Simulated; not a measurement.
# CH₄BBrSSi: geometry optimisation

Aim: relax CH₄BBrSSi at this level.

Computed with an electronic-structure code. Level: RKS r2SCAN-D4/def2-SVP.

### Step 1. Where the work starts

9 atoms, charge 0, spin multiplicity 1.

Atoms are counted from 1 here; the program's logs count them from 0.

Bond lengths: Br1–Si2 2.243 Å, Si2–C3 1.878 Å, Si2–S5 2.186 Å, Si2–H6 1.500 Å, C3–B4 1.590 Å, C3–H7 1.108 Å, C3–H8 1.113 Å, B4–S5 1.820 Å, B4–H9 1.215 Å. Angles: Br1–Si2–C3 118.3°, Br1–Si2–S5 115.3°, Br1–Si2–H6 107.1°, C3–Si2–S5 86.3°, C3–Si2–H6 117.5°, S5–Si2–H6 111.3°, Si2–C3–B4 88.5°, Si2–C3–H7 120.8°, Si2–C3–H8 110.2°, B4–C3–H7 118.6°, B4–C3–H8 109.5°, H7–C3–H8 108.0°, C3–B4–S5 109.5°, C3–B4–H9 129.0°, S5–B4–H9 121.5°, Si2–S5–B4 74.0°.

Coordinates:

```xyz
9

Br    0.5794    2.9671    0.4419
Si    0.6319    0.8779   -0.3725
C     0.0994   -0.5288    0.7517
B    -0.9277   -0.9829   -0.3738
S    -1.0657    0.3234   -1.6341
H     1.9307    0.7240   -1.1064
H     0.8366   -1.2668    1.1253
H    -0.4607   -0.1300    1.6270
H    -1.5355   -2.0303   -0.4762
```

### Step 2. Relaxation

Input file input.yaml:

```yaml
crystal:
  periodic: [false, false, false]
  atoms:
    - { symbol: Br, position_ang: [0.579445, 2.967132, 0.441883] }
    - { symbol: Si, position_ang: [0.63186, 0.877915, -0.372525] }
    - { symbol: C, position_ang: [0.099438, -0.528843, 0.751673] }
    - { symbol: B, position_ang: [-0.927686, -0.982887, -0.373786] }
    - { symbol: S, position_ang: [-1.065654, 0.323396, -1.634119] }
    - { symbol: H, position_ang: [1.930747, 0.724005, -1.106373] }
    - { symbol: H, position_ang: [0.83659, -1.26683, 1.12532] }
    - { symbol: H, position_ang: [-0.460728, -0.130021, 1.626962] }
    - { symbol: H, position_ang: [-1.535512, -2.030266, -0.476234] }
basis:
  gaussian: { orbitals: def2-SVP }
hamiltonian:
  xc: r2scan
  dispersion: d4
output:
  forces: true
relax:
  f_tol: 0.003
  max_steps: 120
```

Started as:

```sh
$ dft run input.yaml --threads 1 --pin off --max-ram 2560MiB --backend cpu --events-out ev --progress --plain --runs-dir out
```

Output:

```text
Warning: RAYON_NUM_THREADS=1 ignored (pool sized by the plan → 1); use --threads N
The last accepted step is kept in <dir> (removed where the run ends without a failure and the disk answers)
Engine: dft, aarch64-unknown-linux-gnu
Functional definition: r2SCAN
  parameter k0 = 0.174
  parameter k1 = 0.065
  parameter a1 = 4.9479
  exchange = r2scan_x(k0 = k0, k1 = k1, a1 = a1)
  correlation = r2scan_c
1290 factors; their error is unknown
mean field evaluation 1: about -90515.4736 eV, gradient 5.1e1 eV
mean field evaluation 2: about -90500.7066 eV, gradient 8.2e1 eV
mean field evaluation 4: about -90522.1477 eV, gradient 6.8e0 eV
mean field evaluation 8: about -90522.1700 eV, gradient 1.7e-1 eV
mean field evaluation 16: about -90522.1701 eV, gradient 1.3e-5 eV
mean field -90522.17007547 eV, -3326.6283921430 hartree, gradient 1.3e-5 eV, S^2 0.000000; 0 other end points of the search recorded, 0 dependent functions left out
the calculation of the forces begins
reference -90522.17008482 eV, -3326.6283924866 hartree; 40, 40 occupied and 76, 76 virtual orbitals, 1290 factors
relax step   1: F+E_penalty+E_count = -90522.23695777 eV  Δ(F+E_penalty+E_count) = +0.000e0 eV  max|allowed force component| = 1.932e-1 eV/Å  Δτ_max = 0.0000 Å  (29 SCF iters, accepted)
these checks for a lower state are left out or cut short: starts, cluster_reference, orbital_swaps, neighbouring_geometries, increment
1290 factors; their error is unknown
mean field -90522.17779525 eV, -3326.6286758397 hartree, gradient 1.9e-5 eV, S^2 0.000000; 0 other end points of the search recorded, 0 dependent functions left out
the calculation of the forces begins
reference -90522.17780458 eV, -3326.6286761825 hartree; 40, 40 occupied and 76, 76 virtual orbitals, 1290 factors
relax step   2: F+E_penalty+E_count = -90522.24476832 eV  Δ(F+E_penalty+E_count) = -7.811e-3 eV  max|allowed force component| = 8.023e-2 eV/Å  Δτ_max = 0.0140 Å  (32 SCF iters, accepted)
these checks for a lower state are left out or cut short: starts, cluster_reference, orbital_swaps, neighbouring_geometries, increment
1290 factors; their error is unknown
mean field -90522.17849930 eV, -3326.6287017130 hartree, gradient 1.9e-5 eV, S^2 0.000000; 0 other end points of the search recorded, 0 dependent functions left out
the calculation of the forces begins
reference -90522.17850862 eV, -3326.6287020553 hartree; 40, 40 occupied and 76, 76 virtual orbitals, 1290 factors
relax step   3: F+E_penalty+E_count = -90522.24551751 eV  Δ(F+E_penalty+E_count) = -7.492e-4 eV  max|allowed force component| = 2.460e-2 eV/Å  Δτ_max = 0.0086 Å  (32 SCF iters, accepted)
these checks for a lower state are left out or cut short: starts, cluster_reference, orbital_swaps, neighbouring_geometries, increment
1290 factors; their error is unknown
mean field evaluation 32: about -90522.2955 eV, gradient 1.9e-1 eV
mean field -90522.17853692 eV, -3326.6287030955 hartree, gradient 5.8e-6 eV, S^2 0.000000; 0 other end points of the search recorded, 0 dependent functions left out
the calculation of the forces begins
reference -90522.17854624 eV, -3326.6287034379 hartree; 40, 40 occupied and 76, 76 virtual orbitals, 1290 factors
relax step   4: F+E_penalty+E_count = -90522.24555266 eV  Δ(F+E_penalty+E_count) = -3.515e-5 eV  max|allowed force component| = 3.106e-3 eV/Å  Δτ_max = 0.0031 Å  (25 SCF iters, accepted)
these checks for a lower state are left out or cut short: starts, cluster_reference, orbital_swaps, neighbouring_geometries, increment
1290 factors; their error is unknown
mean field -90522.17853977 eV, -3326.6287032001 hartree, gradient 1.8e-5 eV, S^2 0.000000; 0 other end points of the search recorded, 0 dependent functions left out
the calculation of the forces begins
reference -90522.17854908 eV, -3326.6287035424 hartree; 40, 40 occupied and 76, 76 virtual orbitals, 1290 factors
relax step   5: F+E_penalty+E_count = -90522.24555509 eV  Δ(F+E_penalty+E_count) = -2.436e-6 eV  max|allowed force component| = 3.283e-3 eV/Å  Δτ_max = 0.0007 Å  (23 SCF iters, accepted)
these checks for a lower state are left out or cut short: starts, cluster_reference, orbital_swaps, neighbouring_geometries, increment
1290 factors; their error is unknown
mean field -90522.17854082 eV, -3326.6287032386 hartree, gradient 2.1e-5 eV, S^2 0.000000; 0 other end points of the search recorded, 0 dependent functions left out
the calculation of the forces begins
reference -90522.17855013 eV, -3326.6287035809 hartree; 40, 40 occupied and 76, 76 virtual orbitals, 1290 factors
relax step   6: F+E_penalty+E_count = -90522.24555600 eV  Δ(F+E_penalty+E_count) = -9.074e-7 eV  max|allowed force component| = 1.099e-3 eV/Å  Δτ_max = 0.0002 Å  (20 SCF iters, accepted)
1290 factors; their error is unknown
mean field evaluation 64: about -90522.1785 eV, gradient 1.2e-4 eV
mean field -90522.17854082 eV, -3326.6287032386 hartree, gradient 2.1e-5 eV, S^2 0.000000; 1 other end points of the search recorded, 0 dependent functions left out
the calculation of the forces begins
reference -90522.17855013 eV, -3326.6287035809 hartree; 40, 40 occupied and 76, 76 virtual orbitals, 1290 factors
Total energy: -90522.24556531 eV, -3326.6311663435 hartree
Atom 0 at     0.578365     2.950063     0.440527 Å, force     0.000100    -0.000428    -0.000140 eV/Å
Atom 1 at     0.626642     0.873625    -0.374591 Å, force    -0.000089     0.000196     0.000151 eV/Å
Atom 2 at     0.103413    -0.524506     0.745914 Å, force     0.001099    -0.000379    -0.000206 eV/Å
Atom 3 at    -0.923460    -0.981308    -0.371290 Å, force    -0.000367     0.000144    -0.000337 eV/Å
Atom 4 at    -1.057827     0.322693    -1.630252 Å, force    -0.000280    -0.000079     0.000015 eV/Å
Atom 5 at     1.918887     0.724296    -1.094661 Å, force     0.000011     0.000188     0.000140 eV/Å
Atom 6 at     0.832817    -1.259939     1.119589 Å, force    -0.000299     0.000182     0.000307 eV/Å
Atom 7 at    -0.458885    -0.133285     1.614325 Å, force    -0.000280     0.000086    -0.000059 eV/Å
Atom 8 at    -1.531452    -2.018039    -0.466761 Å, force     0.000105     0.000091     0.000129 eV/Å
Dipole moment:     0.170438    -0.245732     0.202457 e Å
```

Run time: 57 s. Hardware: 1 thread of Arm Neoverse V2, shared host; peak memory 0.2 GiB.

The steps of the relaxation:

| step | energy from step 1 (eV) | largest force component (eV/Å) |
| --- | --- | --- |
| 1 | 0.0000 | 0.1932 |
| 2 | -0.0078 | 0.0802 |
| 3 | -0.0086 | 0.0246 |
| 4 | -0.0086 | 0.0031 |
| 5 | -0.0086 | 0.0033 |
| 6 | -0.0086 | 0.0011 |

Bonds that changed most:

```
   bond  before (Å)  after (Å)  change (Å)
 Si2–S5       2.186      2.172      -0.014
 Si2–H6       1.500      1.487      -0.013
Br1–Si2       2.243      2.231      -0.012
 Si2–C3       1.878      1.867      -0.011
  B4–H9       1.215      1.206      -0.010
  C3–H8       1.113      1.106      -0.007
  C3–H7       1.108      1.101      -0.007
  C3–B4       1.590      1.585      -0.005
```

### Step 3. What came out

| quantity | value |
| --- | --- |
| energy gained | 0.0086 eV |
| root mean square move | 0.012 Å |
| dipole moment | 1.73 D |

Bond lengths: Br1–Si2 2.231 Å, Si2–C3 1.867 Å, Si2–S5 2.172 Å, Si2–H6 1.487 Å, C3–B4 1.585 Å, C3–H7 1.101 Å, C3–H8 1.106 Å, B4–S5 1.818 Å, B4–H9 1.206 Å. Angles: Br1–Si2–C3 118.1°, Br1–Si2–S5 115.5°, Br1–Si2–H6 106.8°, C3–Si2–S5 86.5°, C3–Si2–H6 117.3°, S5–Si2–H6 111.6°, Si2–C3–B4 88.5°, Si2–C3–H7 121.2°, Si2–C3–H8 110.4°, B4–C3–H7 118.4°, B4–C3–H8 109.0°, H7–C3–H8 107.9°, C3–B4–S5 109.2°, C3–B4–H9 129.1°, S5–B4–H9 121.7°, Si2–S5–B4 74.0°. No frequencies were computed here.
